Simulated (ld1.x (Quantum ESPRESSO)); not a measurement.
# Cr: generating and testing a PAW potential

Do these settings give a usable potential? It is generated, then checked for transferability, scattering, ghosts and hardness.

Program: ld1.x (Quantum ESPRESSO) 7.5. Reference atom: PBE, scalar-relativistic, spherical and spin-unpolarised. All values are calculated.

### Step 1. The atom and the settings

The settings as typed:

| Item | Value |
| --- | --- |
| element | chromium (Cr, Z = 24) |
| type | PAW |
| frozen core | [Ar] |
| valence charge | 6 |
| reference configuration | 3d5 4s0 4p0 (charge +1) |
| partial waves | 4s (bound, empty): rcut 1.60, rcutus 2.15 bohr; 4s channel at -0.1 Ry: rcut 1.60, rcutus 2.15 bohr; 4p (bound, empty): rcut 2.65, rcutus 3.40 bohr; 4p channel at 0.3 Ry: rcut 2.65, rcutus 3.40 bohr; 3d (bound): rcut 1.40, rcutus 1.70 bohr; 3d channel at 4.25 Ry: rcut 1.40, rcutus 1.70 bohr |
| local potential | all-electron potential smoothed inside 2.50 bohr (lloc = -1) |
| core correction | Bessel-smoothed model core inside 1.45 bohr |
| augmentation charge | BESSEL, radius 1.15 bohr |

An earlier all-electron run gives the scale for the radii.

All-electron outer shells of the reference configuration (PBE, scalar-relativistic, ld1.x):

```csv
shell,level (eV),outermost node (bohr),outermost maximum (bohr)
3s,-80.98,0.36,0.78
3p,-52.47,0.33,0.80
4s,-9.95,1.12,2.58
3d,-9.88,–,0.85
4p,-6.00,1.24,3.27
```

### Step 2. The generation run

Cr.in

```
 &input
   title='Cr', zed=24., rel=1, dft='PBE', iswitch=3,
   config='[Ar] 3d5 4s0 4p0',
   nld=3, rlderiv=3.70, eminld=-3.0, emaxld=5.0, deld=0.02
 /
 &inputp
   pseudotype=3, lpaw=.true., tm=.true., lloc=-1, rcloc=2.50,
   nlcc=.true., new_core_ps=.true., rcore=1.45,
   which_augfun='BESSEL', rmatch_augfun=1.15,
   file_pseudopw='Cr.UPF', file_wfcaegen='ae.wfc', file_wfcncgen='nc.wfc', file_beta='beta', file_chi='chi', file_wfcusgen='us.wfc'
 /
6
4S  1  0   0.00   0.00  1.60  2.15  0.0
4S  1  0   0.00  -0.10  1.60  2.15  0.0
4P  2  1   0.00   0.00  2.65  3.40  0.0
4P  2  1   0.00   0.30  2.65  3.40  0.0
3D  3  2   5.00   0.00  1.40  1.70  0.0
3D  3  2   0.00   4.25  1.40  1.70  0.0
 &test
   configts(1)='3d5 4s0 4p0'
 /
```

The run is started by

```console
$ ld1.x < Cr.in > Cr.out
```

What the program wrote to Cr.out (without the banner and most projector matrices):

```text
     Program LD1 v.7.5
     --------------------------- All-electron run ----------------------------

     Cr
     scalar relativistic calculation

     atomic number is 24.00
     dft =PBE   lsd =0 sic =0 latt =0  beta=0.20 tr2=1.0E-14
     Exchange-correlation= PBE
                           (   1   4   3   4   0   0   0)
     mesh =1183 r(mesh) =  99.18097 a.u. xmin = -7.00 dx = 0.01250
     1 Ry =  13.60569312 eV, c = 137.03599908

     n l     nl                  e(Ry)          e(Ha)          e(eV)
     1 0     1S 1( 2.00)      -432.7609      -216.3804     -5888.0114
     2 0     2S 1( 2.00)       -49.5326       -24.7663      -673.9257
     2 1     2P 1( 6.00)       -41.7106       -20.8553      -567.5014
     3 0     3S 1( 2.00)        -5.9522        -2.9761       -80.9838
     3 1     3P 1( 6.00)        -3.8568        -1.9284       -52.4750
     3 2     3D 1( 5.00)        -0.7258        -0.3629        -9.8746
     4 0     4S 1( 0.00)        -0.7315        -0.3657        -9.9521
     4 1     4P 1( 0.00)        -0.4410        -0.2205        -6.0007

     final scf error:  7.4E-15 reached in  25 iterations

     Etot =   -2100.551196 Ry,   -1050.275598 Ha,  -28579.454958 eV

     Ekin =    2121.832365 Ry,    1060.916183 Ha,   28869.000022 eV
     Encl =   -5001.175200 Ry,   -2500.587600 Ha,  -68044.455025 eV
     Eh   =     875.774745 Ry,     437.887373 Ha,   11915.522427 eV
     Exc  =     -96.983106 Ry,     -48.491553 Ha,   -1319.522381 eV

     normalization and overlap integrals

     s(1S/1S) =  1.000000  <r> =   0.0636  <r2> =    0.0054  r(max) =   0.0417
     s(2S/2S) =  1.000000  <r> =   0.2931  <r2> =    0.1015  r(max) =   0.2428
     s(2P/2P) =  1.000000  <r> =   0.2598  <r2> =    0.0831  r(max) =   0.1988
     s(3S/3S) =  1.000000  <r> =   0.9033  <r2> =    0.9430  r(max) =   0.7764
     s(3P/3P) =  1.000000  <r> =   0.9680  <r2> =    1.1079  r(max) =   0.7961
     s(3D/3D) =  1.000000  <r> =   1.4164  <r2> =    2.7368  r(max) =   0.8474
     s(4S/4S) =  1.000000  <r> =   3.0719  <r2> =   10.8058  r(max) =   2.5778
     s(4P/4P) =  1.000000  <r> =   3.9314  <r2> =   17.7867  r(max) =   3.2689

     ------------------------ End of All-electron run ------------------------

     --------------------- Generating PAW atomic setup --------------------

      Generating local potential from pseudized AE potential:
      Matching radius rcloc =   2.5000

      Local pseudo, rcloc= 2.514 Estimated cut-off energy=     3.67 Ry

      Computing core charge for nlcc:

       r > 1.45 : true rho core
      Core charge pseudized with two Bessel functions
      Integrated core pseudo-charge :   8.48
      Wfc-us  4S rcutus= 2.164  Estimated cut-off energy=    25.74 Ry
      Wfc-us  4S rcutus= 2.164  Estimated cut-off energy=     9.63 Ry
      Wfc-us  4P rcutus= 3.394  Estimated cut-off energy=     6.54 Ry
      Wfc-us  4P rcutus= 3.394  Estimated cut-off energy=     8.61 Ry
      Wfc-us  3D rcutus= 1.685  Estimated cut-off energy=    40.46 Ry
      Wfc-us  3D rcutus= 1.685  Estimated cut-off energy=    37.19 Ry

     Required augmentation: BESSEL   radius:    1.150000
     Suggested rho cutoff for augmentation:  74.00 Ry

     Estimated PAW energy = -108.662750 Ryd

     The PAW screened D coefficients
    -1.16253    -0.56506     0.00000     0.00000     0.00000     0.00000
    -0.56506     0.33245     0.00000     0.00000     0.00000     0.00000
     0.00000     0.00000     0.19908     0.20442     0.00000     0.00000
     0.00000     0.00000     0.20442     0.21630     0.00000     0.00000
     0.00000     0.00000     0.00000     0.00000    -2.07194     0.10808
     0.00000     0.00000     0.00000     0.00000     0.10808     0.72055

     The PAW descreened D coefficients (US)
    -3.77563     0.13370     0.00000     0.00000     0.00000     0.00000
     0.13370     0.30163     0.00000     0.00000     0.00000     0.00000
     0.00000     0.00000    -0.18598    -0.19165     0.00000     0.00000
     0.00000     0.00000    -0.19165    -0.19820     0.00000     0.00000
     0.00000     0.00000     0.00000     0.00000    -0.46582     1.33695
     0.00000     0.00000     0.00000     0.00000     1.33695     1.41858

     ------------------- End of pseudopotential generation -------------------

     [... the all-electron block is printed once more ...]


     Computing logarithmic derivative in   3.68112

       Warning: n=1, l=0 expected 0 nodes, found 1
       Setting wfc to zero for this iteration
       (This warning will only be printed once per wavefunction)

       Zero norm: self consistency problem; state:  2 (l=  0, j=0.0)
     Computing logarithmic derivative in   3.68112
     Computing the partial wave expansion
     R is outside the sphere for l=    0 j= 0.00
     R is outside the sphere for l=    0 j= 0.00
     R is outside the sphere for l=    1 j= 0.00
     R is outside the sphere for l=    1 j= 0.00
     R is outside the sphere for l=    2 j= 0.00
     R is outside the sphere for l=    2 j= 0.00

     ---------------------- Testing the pseudopotential ----------------------

     Cr
     scalar relativistic calculation

     atomic number is 24.00   valence charge is  6.00
     dft = SLA  PW   PBX  PBC   lsd =0 sic =0 latt =0  beta=0.20 tr2=1.0E-14
     mesh =1183 r(mesh) =  99.18097 xmin = -7.00 dx = 0.01250

     n l     nl             e AE (Ry)        e PS (Ry)    De AE-PS (Ry)
     3 2     3D   1( 5.00)       -0.72577       -0.72577        0.00000
     1 0     4S   1( 0.00)       -0.73147       -0.73147        0.00000
     2 1     4P   1( 0.00)       -0.44104       -0.44104        0.00000

     eps = 2.5E-17  iter =  4

     Etot =   -2100.551196 Ry,   -1050.275598 Ha,  -28579.454958 eV
     Etotps =  -108.662751 Ry,     -54.331376 Ha,   -1478.432051 eV

     Ekin =      48.597606 Ry,      24.298803 Ha,     661.204110 eV
     Encl =     -77.019300 Ry,     -38.509650 Ha,   -1047.900961 eV
     Ehrt =      16.742047 Ry,       8.371023 Ha,     227.787147 eV
     Ecxc =     -96.983104 Ry,     -48.491552 Ha,   -1319.522346 eV
     (Ecc =     -13.130088 Ry,      -6.565044 Ha,    -178.643942 eV)

     ---------------------- End of pseudopotential test ----------------------
```

Wall time 3.2 s (1 thread of Neoverse-V2, shared host). This counts the later configuration tests of the new file too.

All-electron and pseudo partial waves u(r) = r·R(r), from the program's wave files:

| r (bohr) | 3d AE | 3d PS |
| --- | --- | --- |
| 0.170 | 0.1439 | 0.0087 |
| 0.340 | 0.4473 | 0.0634 |
| 0.510 | 0.6746 | 0.1841 |
| 0.680 | 0.7892 | 0.3528 |
| 0.850 | 0.8174 | 0.5238 |
| 1.020 | 0.7956 | 0.6484 |
| 1.190 | 0.7495 | 0.7003 |
| 1.360 | 0.6938 | 0.6862 |
| 1.530 | 0.6361 | 0.6362 |
| 1.700 | 0.5799 | 0.5799 |
| 1.870 | 0.5270 | 0.5270 |
| 2.040 | 0.4778 | 0.4778 |
| 2.210 | 0.4326 | 0.4326 |
| 2.380 | 0.3913 | 0.3913 |
| 2.550 | 0.3534 | 0.3534 |
| 2.720 | 0.3189 | 0.3189 |
| 2.890 | 0.2875 | 0.2875 |
| 3.060 | 0.2590 | 0.2590 |
| 3.230 | 0.2330 | 0.2330 |
| 3.400 | 0.2095 | 0.2095 |
| 3.570 | 0.1882 | 0.1882 |
| 3.740 | 0.1690 | 0.1690 |
| 3.910 | 0.1515 | 0.1515 |
| 4.080 | 0.1358 | 0.1358 |
| 4.250 | 0.1215 | 0.1215 |
| 4.420 | 0.1087 | 0.1087 |

### Step 3. Transferability test

Cr.test.in

```
 &input
   title='Cr', zed=24., rel=1, dft='PBE', iswitch=2,
   config='[Ar] 3d5 4s0 4p0'
 /
 &test
   file_pseudo='Cr.UPF', nconf=8,
   configts(1)='3d5 4s0 4p0',
   configts(2)='3d5 4s1 4p0',
   configts(3)='3d4 4s0 4p0',
   configts(4)='3d3 4s0 4p0',
   configts(5)='3d5 4s0.5 4p0',
   configts(6)='3d5 4s0 4p1',
   configts(7)='3d4 4s1 4p1',
   configts(8)='3d2 4s0 4p0'
 /
```

The run is started by

```console
$ ld1.x < Cr.test.in > Cr.test.out
```

Cr.test.out, the pseudopotential blocks, each with the warnings that came before it:

```text
     Warning: n=1, l=0 expected 0 nodes, found 1
     ---------------------- Testing the pseudopotential ----------------------

     Cr
     scalar relativistic calculation

     atomic number is 24.00   valence charge is  6.00
     dft =SLA  PW   PBX  PBC   lsd =0 sic =0 latt =0  beta=0.20 tr2=1.0E-14
     mesh =1183 r(mesh) =  99.18097 xmin = -7.00 dx = 0.01250

     n l     nl             e AE (Ry)        e PS (Ry)    De AE-PS (Ry)
     3 2     3D   1( 5.00)       -0.72577       -0.72577        0.00000
     1 0     4S   1( 0.00)       -0.73147       -0.73147        0.00000
     2 1     4P   1( 0.00)       -0.44104       -0.44104        0.00000

     eps = 2.6E-17  iter =  4

     Etot =   -2100.551196 Ry,   -1050.275598 Ha,  -28579.454958 eV
     Etotps =  -108.662751 Ry,     -54.331376 Ha,   -1478.432051 eV

     Ekin =      48.597606 Ry,      24.298803 Ha,     661.204110 eV
     Encl =     -77.019300 Ry,     -38.509650 Ha,   -1047.900961 eV
     Ehrt =      16.742047 Ry,       8.371023 Ha,     227.787147 eV
     Ecxc =     -96.983104 Ry,     -48.491552 Ha,   -1319.522346 eV
     (Ecc =     -13.130088 Ry,      -6.565044 Ha,    -178.643942 eV)

     ---------------------- End of pseudopotential test ----------------------

     BEWARE! Errors in PS-KS equations
     Warning: n=3, l=2 expected 0 nodes, found 1
     ---------------------- Testing the pseudopotential ----------------------

     Cr
     scalar relativistic calculation

     atomic number is 24.00   valence charge is  6.00
     dft =SLA  PW   PBX  PBC   lsd =0 sic =0 latt =0  beta=0.20 tr2=1.0E-14
     mesh =1183 r(mesh) =  99.18097 xmin = -7.00 dx = 0.01250

     n l     nl             e AE (Ry)        e PS (Ry)    De AE-PS (Ry)
     3 2     3D   1( 5.00)       -0.21409       -0.72577        0.51168  !
     1 0     4S   1( 1.00)       -0.29450       -0.29450        0.00000
     2 1     4P   1( 0.00)       -0.07265       -0.07251       -0.00014

     eps = 1.3E-15  iter = 26

     Etot =   -2101.058399 Ry,   -1050.529200 Ha,  -28586.355814 eV
     Etotps =  -108.957255 Ry,     -54.478628 Ha,   -1482.438980 eV
     dEtot_ae =      -0.507204 Ry
     dEtot_ps =      -0.294504 Ry,   Delta E=      -0.212700 Ry

     Ekin =      48.303102 Ry,      24.151551 Ha,     657.197183 eV
     Encl =     -77.019300 Ry,     -38.509650 Ha,   -1047.900964 eV
     Ehrt =      16.742047 Ry,       8.371023 Ha,     227.787147 eV
     Ecxc =     -96.983104 Ry,     -48.491552 Ha,   -1319.522346 eV
     (Ecc =     -13.130088 Ry,      -6.565044 Ha,    -178.643942 eV)

     ---------------------- End of pseudopotential test ----------------------

     ---------------------- Testing the pseudopotential ----------------------

     Cr
     scalar relativistic calculation

     atomic number is 24.00   valence charge is  6.00
     dft =SLA  PW   PBX  PBC   lsd =0 sic =0 latt =0  beta=0.20 tr2=1.0E-14
     mesh =1183 r(mesh) =  99.18097 xmin = -7.00 dx = 0.01250

     n l     nl             e AE (Ry)        e PS (Ry)    De AE-PS (Ry)
     3 2     3D   1( 4.00)       -1.67988       -1.71333        0.03345  !
     1 0     4S   1( 0.00)       -1.37009       -1.37009        0.00000
     2 1     4P   1( 0.00)       -0.98872       -0.99216        0.00344

     eps = 5.0E-15  iter =  9

     Etot =   -2099.371357 Ry,   -1049.685678 Ha,  -28563.402430 eV
     Etotps =  -107.469521 Ry,     -53.734761 Ha,   -1462.197323 eV
     dEtot_ae =       1.179839 Ry
     dEtot_ps =       1.193230 Ry,   Delta E=      -0.013391 Ry

     Ekin =      45.684498 Ry,      22.842249 Ha,     621.569255 eV
     Encl =     -69.282323 Ry,     -34.641162 Ha,    -942.634027 eV
     Ehrt =      12.196085 Ry,       6.098043 Ha,     165.936191 eV
     Ecxc =     -96.067781 Ry,     -48.033890 Ha,   -1307.068743 eV
     (Ecc =     -13.130088 Ry,      -6.565044 Ha,    -178.643942 eV)

     ---------------------- End of pseudopotential test ----------------------

     ---------------------- Testing the pseudopotential ----------------------

     Cr
     scalar relativistic calculation

     atomic number is 24.00   valence charge is  6.00
     dft =SLA  PW   PBX  PBC   lsd =0 sic =0 latt =0  beta=0.20 tr2=1.0E-14
     mesh =1183 r(mesh) =  99.18097 xmin = -7.00 dx = 0.01250

     n l     nl             e AE (Ry)        e PS (Ry)    De AE-PS (Ry)
     3 2     3D   1( 3.00)       -2.87533       -2.98916        0.11383  !
     1 0     4S   1( 0.00)       -2.13084       -2.15558        0.02474  !
     2 1     4P   1( 0.00)       -1.66504       -1.69542        0.03038  !

     eps = 5.3E-16  iter =  7

     Etot =   -2097.111372 Ry,   -1048.555686 Ha,  -28532.653769 eV
     Etotps =  -105.140672 Ry,     -52.570336 Ha,   -1430.511719 eV
     dEtot_ae =       3.439824 Ry
     dEtot_ps =       3.522079 Ry,   Delta E=      -0.082256 Ry

     Ekin =      39.630576 Ry,      19.815288 Ha,     539.201452 eV
     Encl =     -57.669288 Ry,     -28.834644 Ha,    -784.630634 eV
     Ehrt =       7.626562 Ry,       3.813281 Ha,     103.764661 eV
     Ecxc =     -94.728522 Ry,     -47.364261 Ha,   -1288.847198 eV
     (Ecc =     -13.130088 Ry,      -6.565044 Ha,    -178.643942 eV)

     ---------------------- End of pseudopotential test ----------------------

     BEWARE! Errors in PS-KS equations
     ---------------------- Testing the pseudopotential ----------------------

     Cr
     scalar relativistic calculation

     atomic number is 24.00   valence charge is  6.00
     dft =SLA  PW   PBX  PBC   lsd =0 sic =0 latt =0  beta=0.20 tr2=1.0E-14
     mesh =1183 r(mesh) =  99.18097 xmin = -7.00 dx = 0.01250

     n l     nl             e AE (Ry)        e PS (Ry)    De AE-PS (Ry)
     3 2     3D   1( 5.00)       -0.45608       -0.72577        0.26969  !
     1 0     4S   1( 0.50)       -0.50443       -0.50443        0.00000
     2 1     4P   1( 0.00)       -0.24687       -0.32093        0.07406  !

     eps = 9.0E-15  iter = 19

     Etot =   -2100.859459 Ry,   -1050.429729 Ha,  -28583.649091 eV
     Etotps =  -108.914968 Ry,     -54.457484 Ha,   -1481.863636 eV
     dEtot_ae =      -0.308263 Ry
     dEtot_ps =      -0.252217 Ry,   Delta E=      -0.056046 Ry

     Ekin =      48.345388 Ry,      24.172694 Ha,     657.772516 eV
     Encl =     -77.019299 Ry,     -38.509650 Ha,   -1047.900952 eV
     Ehrt =      16.742046 Ry,       8.371023 Ha,     227.787144 eV
     Ecxc =     -96.983104 Ry,     -48.491552 Ha,   -1319.522345 eV
     (Ecc =     -13.130088 Ry,      -6.565044 Ha,    -178.643942 eV)

     ---------------------- End of pseudopotential test ----------------------

     ---------------------- Testing the pseudopotential ----------------------

     Cr
     scalar relativistic calculation

     atomic number is 24.00   valence charge is  6.00
     dft =SLA  PW   PBX  PBC   lsd =0 sic =0 latt =0  beta=0.20 tr2=1.0E-14
     mesh =1183 r(mesh) =  99.18097 xmin = -7.00 dx = 0.01250

     n l     nl             e AE (Ry)        e PS (Ry)    De AE-PS (Ry)
     3 2     3D   1( 5.00)       -0.31390       -0.31478        0.00088
     1 0     4S   1( 0.00)       -0.36372       -0.36372        0.00000
     2 1     4P   1( 1.00)       -0.12692       -0.12677       -0.00014

     eps = 3.1E-15  iter = 11

     Etot =   -2100.829013 Ry,   -1050.414507 Ha,  -28583.234856 eV
     Etotps =  -108.940472 Ry,     -54.470236 Ha,   -1482.210624 eV
     dEtot_ae =      -0.277817 Ry
     dEtot_ps =      -0.277720 Ry,   Delta E=      -0.000097 Ry

     Ekin =      48.657200 Ry,      24.328600 Ha,     662.014932 eV
     Encl =     -79.460817 Ry,     -39.730408 Ha,   -1081.119489 eV
     Ehrt =      19.009354 Ry,       9.504677 Ha,     258.635434 eV
     Ecxc =     -97.146209 Ry,     -48.573104 Ha,   -1321.741502 eV
     (Ecc =     -13.130088 Ry,      -6.565044 Ha,    -178.643942 eV)

     ---------------------- End of pseudopotential test ----------------------
```

4 tests gave no usable energy difference (3d5 4s1 4p0; 3d5 4s0.5 4p0; 3d4 4s1 4p1; 3d2 4s0 4p0); the test run stopped with "negative rho".

Energies count from the reference configuration 3d5 4s0 4p0; the error is all-electron less pseudo. The frozen-core shift comes from a second all-electron run, not shown, with the core orbitals held at their reference shape; it is that run's ΔE less the relaxed one.

```tsv
valence configuration	charge	ΔE all-electron (eV)	error AE − PS (meV)	frozen-core shift (meV)
3d4 4s0 4p0	+2	16.053	-182	+139
3d3 4s0 4p0	+3	46.801	-1119	+1029
3d5 4s0 4p1	0	-3.780	-1.3	+1.3
```

### Step 4. Scattering by logarithmic derivatives

Taken from the files of the generation run. The phase is arctan(r·u′/u) with u = r·R, unwrapped, with energies in Ry. A pole is an energy at which the radial function vanishes at the test radius. The pseudo phase is shifted by a multiple of π to meet the all-electron one at the reference energy. Levels narrower than the energy grid can be missing from the poles. Left out: s, where the overlap operator is not positive , so their phases aren't trusted. The last column is the largest difference on the grid between −1 and +1 Ry.

| channel | radius (bohr) | reference (Ry) | poles AE | poles PS | window around the reference with phases within 0.05 rad (Ry) | largest difference near zero (rad) |
| --- | --- | --- | --- | --- | --- | --- |
| p | 3.68 | -0.44 | 0.39, 4.20 | 0.39, 3.37 | below 1.7 | 0.000 |
| d | 3.68 | -0.73 | -0.68, 1.53 | -0.68, 1.66 | below 0.0 | 0.269 |

Phases (rad) along the scan:

| E (Ry) | d AE | d PS | p AE | p PS |
| --- | --- | --- | --- | --- |
| -3.00 | 1.405 | 1.405 | 1.393 | 1.393 |
| -2.52 | 1.388 | 1.388 | 1.371 | 1.371 |
| -2.04 | 1.363 | 1.364 | 1.337 | 1.337 |
| -1.56 | 1.325 | 1.325 | 1.280 | 1.280 |
| -1.08 | 1.236 | 1.238 | 1.147 | 1.146 |
| -0.60 | -1.752 | -1.747 | 0.466 | 0.466 |
| -0.12 | -2.100 | -2.069 | -1.277 | -1.277 |
| 0.36 | -3.426 | -3.156 | -1.561 | -1.561 |
| 0.84 | -4.460 | -4.391 | -1.686 | -1.686 |
| 1.32 | -4.663 | -4.632 | -1.828 | -1.833 |
| 1.80 | -4.766 | -4.741 | -2.247 | -2.346 |
| 2.28 | -4.867 | -4.838 | -4.004 | -4.217 |
| 2.76 | -5.074 | -5.017 | -4.481 | -4.569 |
| 3.24 | -6.435 | -6.196 | -4.606 | -4.688 |
| 3.72 | -7.553 | -7.545 | -4.669 | -4.786 |
| 4.20 | -7.725 | -7.725 | -4.712 | -5.012 |
| 4.68 | -7.797 | -7.796 | -4.750 | -7.262 |

### Step 5. Plane-wave convergence, by spherical Bessel functions

A separate test, outside the generator: the pseudo-atom's Hamiltonian at the reference potential is diagonalised in spherical Bessel functions j_l(qr) that vanish at 20 bohr, with q² up to the cutoff.

No cutoffs are read. The overlap operator is not positive in s (lowest eigenvalue -0.006), so the test is not defined there. The ghost test is not conclusive.

### Step 6. What came out

| quantity | value |
| --- | --- |
| cutoffs | not determined |
| bound ghosts | not determined |
| largest test error (AE − PS) | -1119 meV, for 3d3 4s0 4p0 (4 tests unsolved) |
| largest phase difference near zero energy, channels read | 0.269 rad |
| lowest eigenvalue of the overlap (Bessel basis) | -0.006 (s) |

What this shows: The overlap operator is not positive definite in s, so a plane-wave run would break down once the basis is large enough. By total energies transferability is poor: the largest error is 1119 meV on 46.8 eV, for 3d3 4s0 4p0. That test lies far up in energy; among those under 40 eV, nearer to bonding, the largest error is 182 meV. Freezing the core accounts for most of it. The test run broke off, so later configurations gave nothing; the verdict rests on few tests. No cutoffs are read. Ghosts could not be judged. Of the channels read, d scatters worst near zero energy, by up to 0.27 rad. These are tests on the free atom; a crystal test is still owed.
